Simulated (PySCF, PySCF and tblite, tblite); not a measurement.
# 2-ethyltetrahydrofuran (C₆H₁₂O): a scan of pseudorotation, part 2 of 4

PySCF and tblite. Atoms count from 0. Earlier steps stand in the parts before.

## (8) Shieldings, coordinate held at 288: PBE0/pcSseg-1

The job: settings as JSON, then the geometry in Å.

```
{"job": {"kind": "nmr", "xc": "PBE0", "basis": "pcSseg-1", "every": 2, "pop": false}, "charge": 0, "multiplicity": 1}
C      2.547956    -0.471006     0.132614
C      1.504378     0.623148     0.316095
C      0.175420     0.283513    -0.351444
C     -0.621441    -0.839283     0.320712
C     -2.050604    -0.522827    -0.117974
C     -2.026426     1.002997    -0.310321
O     -0.673360     1.420039    -0.283949
H      3.483319    -0.177739     0.603075
H      2.216500    -1.403644     0.582843
H      2.736429    -0.646791    -0.924383
H      1.864394     1.556455    -0.119578
H      1.326663     0.800408     1.378463
H      0.354065     0.024519    -1.410337
H     -0.525213    -0.753207     1.404204
H     -0.297135    -1.829162     0.009234
H     -2.791883    -0.825852     0.617916
H     -2.277266    -1.019725    -1.061540
H     -2.548733     1.527395     0.496582
H     -2.483244     1.294915    -1.264608
```

Output:

```text
coarse grid: 15048 points
cycle   1  E = -310.5426260583  dE =  7.848e-01  |g| = 6.035e-01  |ddm| = 3.677e+00
cycle   2  E = -310.4884944462  dE =  5.413e-02  |g| = 8.257e-01  |ddm| = 1.347e+00
cycle   3  E = -310.6181861729  dE = -1.297e-01  |g| = 9.559e-02  |ddm| = 8.738e-01
cycle   4  E = -310.6197260884  dE = -1.540e-03  |g| = 3.522e-02  |ddm| = 8.960e-02
cycle   5  E = -310.6200064051  dE = -2.803e-04  |g| = 5.220e-03  |ddm| = 3.340e-02
cycle   6  E = -310.6200117865  dE = -5.381e-06  |g| = 9.695e-04  |ddm| = 5.109e-03
final grid: 142920 points
cycle   7  E = -310.6744130589  dE = -4.253e-05  |g| = 1.267e-02  |ddm| = 3.058e-02
cycle   8  E = -310.6743823675  dE =  3.069e-05  |g| = 1.807e-02  |ddm| = 2.200e-02
cycle   9  E = -310.6744462373  dE = -6.387e-05  |g| = 1.558e-03  |ddm| = 1.355e-02
cycle  10  E = -310.6744467426  dE = -5.053e-07  |g| = 1.996e-04  |ddm| = 1.627e-03
cycle  11  E = -310.6744467505  dE = -7.911e-09  |g| = 4.993e-05  |ddm| = 2.222e-04
cycle  12  E = -310.6744467510  dE = -4.529e-10  |g| = 2.222e-05  |ddm| = 6.641e-05
converged SCF energy = -310.6744467510

GIAO shielding tensors (ppm)
atom      isotropic    diamagn.    paramagn.     s11        s22        s33       span
  0 C      174.021     247.310     -73.289    165.871    169.212    186.980     21.109
  1 C      153.661     246.552     -92.891    139.017    150.781    171.186     32.169
  2 C      100.005     246.720    -146.716     58.904     94.627    146.483     87.578
  3 C      151.119     249.855     -98.735    131.603    149.207    172.548     40.945
  4 C      157.788     251.119     -93.331    127.185    170.944    175.235     48.050
  5 C      116.100     242.108    -126.008     71.494    105.788    171.018     99.524
  6 O      259.337     399.109    -139.772    163.414    269.941    344.657    181.243
  7 H       30.545      27.628       2.917     25.908     27.580     38.148     12.240
  8 H       31.000      30.482       0.518     26.049     30.757     36.195     10.146
  9 H       30.857      29.747       1.110     26.667     28.778     37.127     10.460
 10 H       29.649      30.836      -1.187     24.389     29.457     35.101     10.713
 11 H       30.515      31.770      -1.255     26.662     30.048     34.835      8.173
 12 H       28.088      33.172      -5.084     24.826     27.251     32.187      7.361
 13 H       30.566      32.613      -2.047     25.497     30.289     35.911     10.414
 14 H       29.796      32.158      -2.362     24.962     29.189     35.237     10.275
 15 H       29.769      29.892      -0.122     25.650     26.789     36.869     11.219
 16 H       29.742      30.885      -1.143     25.017     27.505     36.703     11.686
 17 H       27.515      28.849      -1.334     22.476     25.984     34.084     11.608
 18 H       27.549      28.452      -0.903     22.622     26.236     33.789     11.167
```

Run time: 21 s. Hardware: 1 thread of Arm Neoverse V1, shared host; peak memory 0.85 GiB.

Key values: HOMO -7.02 eV, LUMO 1.42 eV; dipole 1.61 D.

## (9) Shieldings, coordinate held at 35.9: PBE0/pcSseg-1

The job: settings as JSON, then the geometry in Å.

```
{"job": {"kind": "nmr", "xc": "PBE0", "basis": "pcSseg-1", "every": 2, "pop": false}, "charge": 0, "multiplicity": 1}
C      2.465549    -0.240300     0.400430
C      1.257690     0.675882     0.256573
C      0.207514     0.114941    -0.713250
C     -0.592840    -1.064365    -0.116929
C     -2.014092    -0.510737     0.063359
C     -1.830387     0.992938    -0.171366
O     -0.747129     1.104863    -1.064130
H      3.193794     0.201663     1.076210
H      2.177065    -1.210879     0.797659
H      2.942557    -0.395335    -0.564698
H      1.578033     1.645196    -0.130916
H      0.798725     0.841113     1.233619
H      0.708437    -0.162796    -1.647593
H     -0.165074    -1.369082     0.837019
H     -0.584020    -1.923123    -0.785368
H     -2.426257    -0.721120     1.047931
H     -2.683499    -0.924744    -0.690164
H     -1.607461     1.509316     0.774240
H     -2.692446     1.470247    -0.638676
```

Output:

```text
coarse grid: 15048 points
cycle   1  E = -310.5415030085  dE =  7.805e-01  |g| = 5.986e-01  |ddm| = 3.699e+00
cycle   2  E = -310.4922666128  dE =  4.924e-02  |g| = 8.069e-01  |ddm| = 1.295e+00
cycle   3  E = -310.6160379995  dE = -1.238e-01  |g| = 9.469e-02  |ddm| = 8.371e-01
cycle   4  E = -310.6175214825  dE = -1.483e-03  |g| = 3.584e-02  |ddm| = 8.839e-02
cycle   5  E = -310.6178106760  dE = -2.892e-04  |g| = 5.247e-03  |ddm| = 3.358e-02
cycle   6  E = -310.6178161463  dE = -5.470e-06  |g| = 8.877e-04  |ddm| = 5.293e-03
final grid: 142920 points
cycle   7  E = -310.6729711897  dE = -4.695e-05  |g| = 1.298e-02  |ddm| = 3.346e-02
cycle   8  E = -310.6729381132  dE =  3.308e-05  |g| = 1.859e-02  |ddm| = 2.225e-02
cycle   9  E = -310.6730064456  dE = -6.833e-05  |g| = 1.598e-03  |ddm| = 1.367e-02
cycle  10  E = -310.6730069699  dE = -5.243e-07  |g| = 2.487e-04  |ddm| = 1.708e-03
cycle  11  E = -310.6730069820  dE = -1.212e-08  |g| = 5.399e-05  |ddm| = 2.764e-04
cycle  12  E = -310.6730069826  dE = -5.523e-10  |g| = 2.144e-05  |ddm| = 7.063e-05
converged SCF energy = -310.6730069826

GIAO shielding tensors (ppm)
atom      isotropic    diamagn.    paramagn.     s11        s22        s33       span
  0 C      174.828     247.222     -72.394    166.258    170.541    187.685     21.427
  1 C      154.294     248.618     -94.324    133.399    154.994    174.488     41.090
  2 C      101.977     246.348    -144.372     62.304     90.644    152.983     90.679
  3 C      155.395     250.023     -94.629    131.217    157.716    177.251     46.034
  4 C      157.692     249.825     -92.133    126.988    170.263    175.825     48.837
  5 C      116.941     245.513    -128.572     72.854    110.736    167.233     94.378
  6 O      248.837     397.990    -149.153    170.459    244.464    331.588    161.128
  7 H       30.585      27.961       2.623     25.945     27.550     38.259     12.314
  8 H       31.091      30.447       0.644     26.103     30.864     36.306     10.203
  9 H       30.973      29.548       1.425     26.699     28.801     37.418     10.719
 10 H       30.138      31.419      -1.281     24.767     29.808     35.838     11.071
 11 H       30.406      32.430      -2.024     25.505     31.844     33.870      8.365
 12 H       27.653      32.590      -4.937     24.228     27.100     31.632      7.405
 13 H       30.265      32.497      -2.232     24.818     30.457     35.519     10.701
 14 H       29.685      31.502      -1.817     24.517     27.936     36.602     12.085
 15 H       29.934      30.038      -0.104     25.654     27.187     36.961     11.307
 16 H       29.786      29.805      -0.019     24.341     27.556     37.463     13.122
 17 H       27.975      30.526      -2.551     23.368     26.493     34.064     10.695
 18 H       27.610      28.708      -1.098     23.024     25.955     33.850     10.826
```

It took 22 s on 1 thread of Arm Neoverse V1, shared host; peak memory 0.85 GiB.

In short: HOMO -7.08 eV, LUMO 1.35 eV; dipole 1.57 D.

## (10) Shieldings, coordinate held at 108: PBE0/pcSseg-1

The job: settings as JSON, then the geometry in Å.

```
{"job": {"kind": "nmr", "xc": "PBE0", "basis": "pcSseg-1", "every": 2, "pop": false}, "charge": 0, "multiplicity": 1}
C      2.430173    -0.274901     0.486178
C      1.193323     0.605693     0.369088
C      0.244805     0.133115    -0.743233
C     -0.616547    -1.067286    -0.335980
C     -1.819417    -0.398430     0.331642
C     -1.884910     0.972515    -0.360173
O     -0.685264     1.144688    -1.094494
H      3.098669     0.110409     1.252232
H      2.161734    -1.294793     0.751223
H      2.968652    -0.299799    -0.458677
H      1.495475     1.627020     0.129119
H      0.660064     0.630869     1.321159
H      0.835106    -0.067709    -1.644967
H     -0.092217    -1.749529     0.328276
H     -0.930063    -1.612829    -1.226459
H     -1.647941    -0.280155     1.401605
H     -2.737997    -0.964871     0.193432
H     -1.994408     1.787924     0.365284
H     -2.714286     1.031743    -1.073134
```

Output:

```text
coarse grid: 15048 points
cycle   1  E = -310.5408640494  dE =  7.832e-01  |g| = 6.024e-01  |ddm| = 3.674e+00
cycle   2  E = -310.4918286668  dE =  4.904e-02  |g| = 8.098e-01  |ddm| = 1.279e+00
cycle   3  E = -310.6162239704  dE = -1.244e-01  |g| = 9.305e-02  |ddm| = 8.171e-01
cycle   4  E = -310.6176432666  dE = -1.419e-03  |g| = 3.607e-02  |ddm| = 8.708e-02
cycle   5  E = -310.6179356920  dE = -2.924e-04  |g| = 5.399e-03  |ddm| = 3.518e-02
cycle   6  E = -310.6179414638  dE = -5.772e-06  |g| = 1.010e-03  |ddm| = 5.702e-03
final grid: 142920 points
cycle   7  E = -310.6729489902  dE = -4.263e-05  |g| = 1.314e-02  |ddm| = 3.226e-02
cycle   8  E = -310.6729139126  dE =  3.508e-05  |g| = 1.897e-02  |ddm| = 2.338e-02
cycle   9  E = -310.6729848424  dE = -7.093e-05  |g| = 1.538e-03  |ddm| = 1.438e-02
cycle  10  E = -310.6729853290  dE = -4.867e-07  |g| = 2.337e-04  |ddm| = 1.592e-03
cycle  11  E = -310.6729853397  dE = -1.069e-08  |g| = 5.129e-05  |ddm| = 2.579e-04
cycle  12  E = -310.6729853402  dE = -4.868e-10  |g| = 2.126e-05  |ddm| = 6.657e-05
converged SCF energy = -310.6729853402

GIAO shielding tensors (ppm)
atom      isotropic    diamagn.    paramagn.     s11        s22        s33       span
  0 C      173.736     247.203     -73.467    164.729    168.632    187.847     23.119
  1 C      155.568     248.734     -93.166    134.875    159.311    172.518     37.643
  2 C      100.331     246.616    -146.285     65.482     86.459    149.051     83.569
  3 C      156.164     249.226     -93.061    134.860    159.490    174.143     39.283
  4 C      160.459     250.950     -90.490    129.878    172.730    178.770     48.892
  5 C      116.533     242.808    -126.274     71.190    107.827    170.583     99.393
  6 O      260.066     398.420    -138.353    177.130    246.874    356.195    179.064
  7 H       30.598      28.070       2.528     25.952     27.577     38.266     12.314
  8 H       31.081      30.500       0.581     26.052     30.712     36.478     10.426
  9 H       30.915      29.530       1.385     26.630     28.794     37.322     10.692
 10 H       30.276      31.565      -1.289     24.936     30.250     35.642     10.706
 11 H       30.533      32.659      -2.127     25.857     32.057     33.684      7.827
 12 H       27.688      32.537      -4.849     24.040     27.437     31.586      7.546
 13 H       30.047      32.095      -2.048     25.454     29.035     35.651     10.198
 14 H       29.907      31.425      -1.517     24.512     27.612     37.598     13.086
 15 H       29.748      31.584      -1.836     26.020     27.067     36.156     10.137
 16 H       29.834      29.777       0.056     25.491     26.813     37.196     11.705
 17 H       27.562      29.194      -1.632     23.244     25.891     33.550     10.305
 18 H       27.602      28.565      -0.963     22.317     26.066     34.424     12.106
```

It took 22 s on 1 thread of Arm Neoverse V1, shared host; peak memory 0.85 GiB.

Key values: HOMO -6.96 eV, LUMO 1.29 eV; dipole 1.67 D.

## (11) Shieldings, coordinate held at 180: PBE0/pcSseg-1

The job: settings as JSON, then the geometry in Å.

```
{"job": {"kind": "nmr", "xc": "PBE0", "basis": "pcSseg-1", "every": 2, "pop": false}, "charge": 0, "multiplicity": 1}
C      2.516927    -0.378666     0.322088
C      1.344557     0.583849     0.451514
C      0.215946     0.274725    -0.535556
C     -0.622088    -0.962080    -0.151853
C     -1.943386    -0.362590     0.330063
C     -2.005577     0.921054    -0.493753
O     -0.676724     1.386421    -0.562018
H      3.302922    -0.106854     1.022124
H      2.209404    -1.400336     0.533307
H      2.926158    -0.347106    -0.685312
H      1.679496     1.603189     0.253847
H      0.944458     0.557769     1.466789
H      0.650615     0.152081    -1.539870
H     -0.131718    -1.555593     0.616326
H     -0.788016    -1.594379    -1.024279
H     -1.889947    -0.119793     1.391685
H     -2.796219    -1.014293     0.156402
H     -2.612825     1.707464    -0.042647
H     -2.387717     0.710676    -1.504854
```

Output:

```text
coarse grid: 15048 points
cycle   1  E = -310.5419753667  dE =  7.870e-01  |g| = 6.033e-01  |ddm| = 3.671e+00
cycle   2  E = -310.4882899615  dE =  5.369e-02  |g| = 8.239e-01  |ddm| = 1.342e+00
cycle   3  E = -310.6177019337  dE = -1.294e-01  |g| = 9.582e-02  |ddm| = 8.763e-01
cycle   4  E = -310.6192346840  dE = -1.533e-03  |g| = 3.594e-02  |ddm| = 9.087e-02
cycle   5  E = -310.6195253550  dE = -2.907e-04  |g| = 5.363e-03  |ddm| = 3.481e-02
cycle   6  E = -310.6195310596  dE = -5.705e-06  |g| = 9.951e-04  |ddm| = 5.542e-03
final grid: 142920 points
cycle   7  E = -310.6743733089  dE = -4.566e-05  |g| = 1.308e-02  |ddm| = 3.196e-02
cycle   8  E = -310.6743393687  dE =  3.394e-05  |g| = 1.883e-02  |ddm| = 2.304e-02
cycle   9  E = -310.6744086143  dE = -6.925e-05  |g| = 1.574e-03  |ddm| = 1.427e-02
cycle  10  E = -310.6744091348  dE = -5.205e-07  |g| = 2.209e-04  |ddm| = 1.692e-03
cycle  11  E = -310.6744091445  dE = -9.623e-09  |g| = 5.264e-05  |ddm| = 2.460e-04
cycle  12  E = -310.6744091450  dE = -5.060e-10  |g| = 2.299e-05  |ddm| = 6.820e-05
converged SCF energy = -310.6744091450

GIAO shielding tensors (ppm)
atom      isotropic    diamagn.    paramagn.     s11        s22        s33       span
  0 C      173.907     247.473     -73.567    166.139    167.983    187.598     21.458
  1 C      151.868     247.552     -95.683    138.785    147.164    169.656     30.871
  2 C      101.689     246.030    -144.341     64.109     87.274    153.684     89.575
  3 C      154.744     250.001     -95.258    132.872    158.478    172.881     40.009
  4 C      157.991     249.733     -91.742    133.564    166.361    174.049     40.485
  5 C      114.308     244.316    -130.008     71.236    108.291    163.396     92.160
  6 O      254.893     398.741    -143.848    173.004    262.487    329.189    156.185
  7 H       30.583      27.862       2.721     26.007     27.549     38.193     12.186
  8 H       30.996      30.546       0.449     26.052     30.786     36.150     10.097
  9 H       30.901      29.590       1.311     26.631     28.767     37.305     10.674
 10 H       29.959      31.292      -1.332     24.785     29.970     35.123     10.339
 11 H       30.694      32.355      -1.661     26.525     31.185     34.373      7.848
 12 H       27.812      32.762      -4.951     24.644     27.025     31.765      7.121
 13 H       30.166      32.530      -2.363     25.435     29.609     35.455     10.019
 14 H       29.830      32.034      -2.204     24.850     27.923     36.717     11.867
 15 H       29.947      31.128      -1.181     25.551     27.649     36.642     11.091
 16 H       30.060      29.637       0.423     25.714     26.978     37.488     11.774
 17 H       27.507      28.464      -0.957     23.016     25.813     33.692     10.676
 18 H       28.017      29.382      -1.365     22.660     26.288     35.102     12.443
```

Wall time 22 s (1 thread of Arm Neoverse V1, shared host); peak memory 0.85 GiB.

In short: HOMO -7.04 eV, LUMO 1.39 eV; dipole 1.59 D.

## (12) Shieldings, coordinate held at 252: PBE0/pcSseg-1

The job: settings as JSON, then the geometry in Å.

```
{"job": {"kind": "nmr", "xc": "PBE0", "basis": "pcSseg-1", "every": 2, "pop": false}, "charge": 0, "multiplicity": 1}
C      2.530321    -0.462288     0.120188
C      1.497727     0.627402     0.375252
C      0.167884     0.335421    -0.309160
C     -0.598248    -0.872313     0.255615
C     -2.067765    -0.508460     0.002861
C     -2.009330     0.980953    -0.396424
O     -0.705608     1.434059    -0.114414
H      3.470379    -0.209507     0.603890
H      2.189349    -1.417501     0.511730
H      2.712513    -0.573042    -0.946435
H      1.865041     1.584494     0.001761
H      1.319888     0.736825     1.446473
H      0.331171     0.191374    -1.392336
H     -0.402529    -0.954920     1.325020
H     -0.308520    -1.802362    -0.228096
H     -2.670383    -0.653103     0.897688
H     -2.499826    -1.103467    -0.800287
H     -2.703920     1.607481     0.165226
H     -2.219210     1.095628    -1.470854
```

Output:

```text
coarse grid: 15048 points
cycle   1  E = -310.5434809182  dE =  7.867e-01  |g| = 5.993e-01  |ddm| = 3.701e+00
cycle   2  E = -310.4889503485  dE =  5.453e-02  |g| = 8.231e-01  |ddm| = 1.330e+00
cycle   3  E = -310.6181141643  dE = -1.292e-01  |g| = 9.632e-02  |ddm| = 8.654e-01
cycle   4  E = -310.6196811703  dE = -1.567e-03  |g| = 3.524e-02  |ddm| = 8.979e-02
cycle   5  E = -310.6199612558  dE = -2.801e-04  |g| = 5.255e-03  |ddm| = 3.265e-02
cycle   6  E = -310.6199666928  dE = -5.437e-06  |g| = 1.046e-03  |ddm| = 5.213e-03
final grid: 142920 points
cycle   7  E = -310.6745333535  dE = -3.973e-05  |g| = 1.274e-02  |ddm| = 2.955e-02
cycle   8  E = -310.6745019045  dE =  3.145e-05  |g| = 1.825e-02  |ddm| = 2.164e-02
cycle   9  E = -310.6745665964  dE = -6.469e-05  |g| = 1.563e-03  |ddm| = 1.337e-02
cycle  10  E = -310.6745671094  dE = -5.131e-07  |g| = 2.000e-04  |ddm| = 1.635e-03
cycle  11  E = -310.6745671174  dE = -7.983e-09  |g| = 4.971e-05  |ddm| = 2.259e-04
cycle  12  E = -310.6745671179  dE = -4.567e-10  |g| = 2.171e-05  |ddm| = 6.332e-05
converged SCF energy = -310.6745671179

GIAO shielding tensors (ppm)
atom      isotropic    diamagn.    paramagn.     s11        s22        s33       span
  0 C      174.141     247.422     -73.281    165.900    169.575    186.948     21.048
  1 C      154.014     246.523     -92.509    140.184    150.404    171.453     31.269
  2 C      100.506     247.190    -146.684     59.196     91.194    151.128     91.932
  3 C      152.354     250.035     -97.681    129.487    152.113    175.463     45.976
  4 C      159.581     250.734     -91.152    127.274    175.439    176.031     48.757
  5 C      115.977     243.602    -127.625     70.997    105.933    171.000    100.003
  6 O      246.162     399.017    -152.855    169.579    252.680    316.227    146.648
  7 H       30.555      27.676       2.879     25.902     27.552     38.212     12.310
  8 H       30.986      30.512       0.474     26.004     30.887     36.067     10.063
  9 H       30.883      29.808       1.075     26.694     28.794     37.161     10.467
 10 H       29.642      30.788      -1.146     24.463     29.207     35.256     10.793
 11 H       30.492      31.779      -1.287     26.523     30.022     34.933      8.410
 12 H       28.284      33.141      -4.856     25.390     27.194     32.270      6.880
 13 H       30.557      32.714      -2.157     25.091     30.645     35.936     10.845
 14 H       29.798      32.265      -2.468     24.679     29.374     35.340     10.662
 15 H       29.748      30.096      -0.348     25.004     27.290     36.951     11.947
 16 H       29.923      30.312      -0.390     25.242     27.502     37.024     11.782
 17 H       27.461      28.578      -1.117     22.769     25.921     33.695     10.927
 18 H       27.853      29.185      -1.333     22.370     26.814     34.374     12.004
```

It took 22 s on 1 thread of Arm Neoverse V1, shared host; peak memory 0.85 GiB.

In short: HOMO -7.19 eV, LUMO 1.41 eV; dipole 1.49 D.

(Continued in part 3 of 4.)
